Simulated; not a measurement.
Run this with the program's Python interface and show what comes out.

`pa_geh2o.py`
```python
"""Proton affinity of GeH2O at one site."""

import warnings

import dft as az
import numpy as np

BASIS = "def2-SVP"
XC = "pbe0"
DISPERSION = "d3bj"
NET_CHARGE = 1
FMAX = 0.01

warnings.simplefilter("ignore", az.DeckWarning)

geometry = (
    az.Crystal.molecule()
    .atom("O", (-0.1038, -0.7995, 0.6077))
    .atom("Ge", (0.328, 0.5436, -0.5331))
    .atom("H", (0.6289, -1.3076, 0.6848))
    .atom("H", (-0.7976, 1.5032, -0.7797))
)

model = (
    geometry.calculation()
    .basis(gaussian=BASIS)
    .functional(XC, dispersion=DISPERSION)
)
symbols = [site.symbol for site in geometry.cartesian_sites]
start = np.array([site.position_ang for site in geometry.cartesian_sites], dtype=float)
report = model.relax(force_tolerance=0.01).run(threads=1).report
end = np.array(report["positions_ang"])

# start the new hydrogen opposite the existing bonds
away = sum((end[0] - end[j]) / np.linalg.norm(end[0] - end[j]) for j in [1, 2]) + np.array([0.15, 0.1, -0.2])
proton = end[0] + 1.0 * away / np.linalg.norm(away)
acid = az.Crystal.molecule()
for symbol, place in zip(symbols, end):
    acid = acid.atom(symbol, place.tolist())
acid = acid.atom("H", proton.tolist())
protonated = (
    acid.calculation()
    .basis(gaussian=BASIS)
    .functional(XC, dispersion=DISPERSION)
    .charge(NET_CHARGE)
    .relax(force_tolerance=FMAX, max_steps=80)
)
after = protonated.run(threads=1).report
xyz = np.array(after["positions_ang"])
reach = np.linalg.norm(xyz[:-1] - xyz[-1], axis=1)
print(f"base {report['free_energy_ev']:.5f} eV, protonated {after['free_energy_ev']:.5f} eV")
print(f"the proton ends {reach.min():.3f} A from {symbols[reach.argmin()]}{reach.argmin()}")
print(f"electronic proton affinity {(report['free_energy_ev'] - after['free_energy_ev']):.3f} eV")
```

```console
$ python pa_geh2o.py
base -58579.40671 eV, protonated -58588.14224 eV
the proton ends 0.973 A from O0
electronic proton affinity 8.736 eV
```

Caveats:
- Total energies depend on the basis set; only differences at equal settings carry meaning.
- The proton is put on one chosen atom, which needn't be the most basic site, so the molecule's proton affinity can be higher; the ends are stationary points, not checked by frequencies, and zero-point and thermal terms count only where printed.
- Finished in 21 s on 1 thread of Arm Neoverse V1, on a shared host, peak memory 0.19 GiB.
